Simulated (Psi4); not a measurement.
# SiBrCl3 (bromotrichlorosilane) at B3LYP/6-31G(d) (spherical functions)

Aim: the vertical ionisation energy of SiBrCl3 (bromotrichlorosilane) at B3LYP/6-31G* (spherical functions), from 2 runs. 

The calculation is run with Psi4 1.11.

2 further runs of the same task are left out: 2 that didn't finish.

## 1. The structure to begin with

The species is SiBrCl3 (5 atoms), meant as a singlet with charge 0. As SMILES, `Cl[Si](Cl)(Cl)Br`. The coordinates come from a PBE0-D4/def2-TZVP relaxation.

Bond lengths: Cl1–Si2 2.023 Å, Si2–Cl3 2.023 Å, Si2–Cl4 2.023 Å, Si2–Br5 2.188 Å. Angles: Cl1–Si2–Cl3 109.3°, Cl1–Si2–Cl4 109.3°, Cl1–Si2–Br5 109.7°, Cl3–Si2–Cl4 109.3°, Cl3–Si2–Br5 109.7°, Cl4–Si2–Br5 109.7°.

## 2. A single-point energy at B3LYP/6-31G(d) (spherical functions)

The input, job.py:

```python
import psi4

psi4.set_memory('1600 MB')
psi4.set_num_threads(1)
psi4.set_output_file('psi4.out', False)

m = psi4.geometry("""
0 1
Cl    -0.852900    -0.217700     1.821600
Si     0.003400    -0.042600    -0.003200
Cl     1.690500    -1.158200    -0.059200
Cl    -1.285700    -0.709700    -1.412800
Br     0.494400     2.054400    -0.387900
symmetry c1
""")

psi4.set_options({
    'basis': '6-31G*',
    'puream': True,
    'e_convergence': 1e-09,
    'd_convergence': 1e-08,
    'scf_type': 'pk',
    'dft_radial_points': 99,
    'dft_spherical_points': 590,
})

energy_value = psi4.energy("B3LYP")
print(f'B3LYP energy: {energy_value:.10f} Eh')
```

Run with:

```
$ python job.py
```

psi4.out:

```text
[...]
  Running in c1 symmetry.
[...]
  Nuclear repulsion =  718.568526331859971
[...]
  Multiplicity = 1
[...]
  Nalpha       = 50
  Nbeta        = 50
[...]
    Number of basis functions: 104
[...]
   @RKS iter   1: -4243.80816158157540   -8.93783e-01   1.41499e-02 DIIS/ADIIS
[...]
   @RKS iter  10: -4244.13434716479878   -1.36424e-11   2.75337e-09 DIIS
[...]
    Orbital Energies [Eh]
    ---------------------
    Doubly Occupied:
       1A   -482.843043     2A   -101.553674     3A   -101.553657
       4A   -101.553652     5A    -66.275394     6A    -62.539674
       7A    -56.358132     8A    -56.355581     9A    -56.355581
      10A     -9.488966    11A     -9.488922    12A     -9.488917
      13A     -8.737101    14A     -7.249766    15A     -7.249760
      16A     -7.249739    17A     -7.242942    18A     -7.242938
      19A     -7.242936    20A     -7.242931    21A     -7.242918
      22A     -7.242917    23A     -6.564945    24A     -6.555313
      25A     -6.555313    26A     -5.423344    27A     -3.782094
      28A     -3.782094    29A     -3.781945    30A     -2.659510
      31A     -2.656628    32A     -2.656628    33A     -2.648989
      34A     -2.648989    35A     -0.899679    36A     -0.856526
[...]
  @RKS Final Energy: -4244.13434716479878
   => Energetics <=
    Nuclear Repulsion Energy =            718.5685263318599709
    One-Electron Energy =               -7321.9086360992478149
    Two-Electron Energy =                2517.9078224113823126
    DFT Exchange-Correlation Energy =    -158.7020598087935923
    Empirical Dispersion Energy =           0.0000000000000000
    VV10 Nonlocal Energy =                  0.0000000000000000
    Total Energy =                      -4244.1343471647987826
[...]
 Multipole Moments:
 ------------------------------------------------------------------------------------
     Multipole            Electronic (a.u.)      Nuclear  (a.u.)        Total (a.u.)
 ------------------------------------------------------------------------------------
 L = 1.  Multiply by 2.5417464519 to convert [e a0] to [Debye]
 Dipole X            :          2.5421341           -2.5216003            0.0205338
 Dipole Y            :         10.8581013          -10.7698652            0.0882361
 Dipole Z            :         -1.9920044            1.9757931           -0.0162112
 Magnitude           :                                                    0.0920329
[...]
```

Standard output:

```text
B3LYP energy: -4244.1343471648 Eh
```

It took 10 s on 1 thread of Intel Xeon 6975P-C (Granite Rapids), shared host; peak memory 0.64 GiB.

## 3. The doublet cation: energy and gradient at UB3LYP/6-31G(d) (spherical functions)

The input, calc.py:

```python
import psi4

psi4.set_memory('1600 MB')
psi4.set_num_threads(1)
psi4.set_output_file('brcl3si.out', False)

m = psi4.geometry("""
1 2
Cl
Si 1 2.023315
Cl 2 2.023365 1 109.27652
Cl 2 2.023308 1 109.278 3 119.53035
Br 2 2.187803 4 109.66423 1 -120.23664
symmetry c1
no_reorient
no_com
""")

psi4.set_options({
    'basis': '6-31G*',
    'reference': 'uks',
    'puream': True,
    'e_convergence': 1e-09,
    'd_convergence': 1e-08,
    'scf_type': 'pk',
    'dft_radial_points': 99,
    'dft_spherical_points': 590,
    'maxiter': 100,
})

energy_value, wavefunction = psi4.gradient("b3lyp", return_wfn=True)
print('gradient / Eh bohr^-1')
print(energy_value.np.round(6))
print(f'energy = {wavefunction.energy():.10f} Eh')
for k, v in sorted(psi4.core.scalar_variables().items()):
    print(f'{k:45s} {v:18.10f}')
```

Run with:

```
$ python calc.py
```

brcl3si.out, shortened:

```text
[...]
  Running in c1 symmetry.
[...]
  Nuclear repulsion =  718.568568850221368
[...]
  Multiplicity = 2
[...]
  Nalpha       = 50
  Nbeta        = 49
[...]
    Number of basis functions: 104
[...]
   @UKS iter   1: -4243.40408484250747   -4.89704e-01   1.40282e-02 ADIIS/DIIS
[...]
   @UKS iter  31: -4243.72682310119035   -9.09495e-12   8.01719e-09 DIIS
[...]
   @S^2 Observed:                7.530638952E-01
[...]
  @UKS Final Energy: -4243.72682310119035
   => Energetics <=
    Nuclear Repulsion Energy =            718.5685688502213679
    One-Electron Energy =               -7300.0507150249504775
    Two-Electron Energy =                2496.1717675739505466
    DFT Exchange-Correlation Energy =    -158.4164445004125241
    Empirical Dispersion Energy =           0.0000000000000000
    VV10 Nonlocal Energy =                  0.0000000000000000
    Total Energy =                      -4243.7268231011903481
[...]
 Multipole Moments:
 ------------------------------------------------------------------------------------
     Multipole            Electronic (a.u.)      Nuclear  (a.u.)        Total (a.u.)
 ------------------------------------------------------------------------------------
 L = 1.  Multiply by 2.5417464519 to convert [e a0] to [Debye]
 Dipole X            :         -9.2157712            9.1416374           -0.0741338
 Dipole Y            :          5.3708399           -5.3278032            0.0430367
 Dipole Z            :          3.9425850           -3.7811579            0.1614271
 Magnitude           :                                                    0.1827750
[...]
  -Total Gradient:
     Atom            X                  Y                   Z
    ------   -----------------  -----------------  -----------------
       1        0.001107970117    -0.000643983566     0.003938188832
       2       -0.017532992391     0.010227051693     0.013799456205
       3        0.004668907305     0.005150318698    -0.004191028813
       4       -0.002193760819    -0.006612284650    -0.004197060112
       5        0.013948492572    -0.008126051502    -0.009353902850
[...]
```

On the terminal:

```text
gradient / Eh bohr^-1
[[ 0.001108 -0.000644  0.003938]
 [-0.017533  0.010227  0.013799]
 [ 0.004669  0.00515  -0.004191]
 [-0.002194 -0.006612 -0.004197]
 [ 0.013948 -0.008126 -0.009354]]
energy = -4243.7268231012 Eh
CURRENT ENERGY                                  -4243.7268231012
CURRENT REFERENCE ENERGY                        -4243.7268231012
DD SOLVATION ENERGY                                 0.0000000000
DFT FUNCTIONAL TOTAL ENERGY                     -4243.7268231012
DFT TOTAL ENERGY                                -4243.7268231012
DFT VV10 ENERGY                                     0.0000000000
DFT XC ENERGY                                    -158.4164445004
GRID ELECTRONS ALPHA                               49.9999999644
GRID ELECTRONS BETA                                48.9999999831
GRID ELECTRONS TOTAL                               98.9999999475
NUCLEAR REPULSION ENERGY                          718.5685688502
ONE-ELECTRON ENERGY                             -7300.0507150250
PCM POLARIZATION ENERGY                             0.0000000000
PE ENERGY                                           0.0000000000
SCF ITERATION ENERGY                            -4243.7268231012
SCF ITERATIONS                                     31.0000000000
SCF TOTAL ENERGY                                -4243.7268231012
TWO-ELECTRON ENERGY                              2496.1717675740
XC GRID RADIAL POINTS                              99.0000000000
XC GRID SPHERICAL POINTS                          590.0000000000
XC GRID TOTAL POINTS                           269537.0000000000
```

It took 42 s on 1 thread of Intel Xeon 6975P-C (Granite Rapids), shared host; peak memory 0.63 GiB.

## 4. Results

At B3LYP/6-31G* (spherical functions):

| quantity | value |
| --- | --- |
| singlet SiBrCl3: total energy | -4244.13435 Eh |
| singlet SiBrCl3: dipole moment | 0.23 D |
| singlet SiBrCl3: HOMO energy | -8.82 eV |
| singlet SiBrCl3: LUMO energy | -1.32 eV |
| singlet SiBrCl3: HOMO–LUMO gap | 7.51 eV |
| doublet cation: total energy | -4243.72682 Eh |
| doublet cation: HOMO energy (highest over α and β) | -14.35 eV |
| doublet cation: LUMO energy (lowest over α and β) | -13.26 eV |
| doublet cation: ⟨S²⟩ | 0.753 |
| doublet cation: largest force on an atom | 1.262 eV/Å |
| vertical ionisation energy (to the doublet cation) | 11.089 eV |

Removing an electron at fixed nuclei costs 11.09 eV (1070 kJ/mol). −ε(HOMO) before ionisation, 8.82 eV, is 2.27 eV below this ionisation energy.
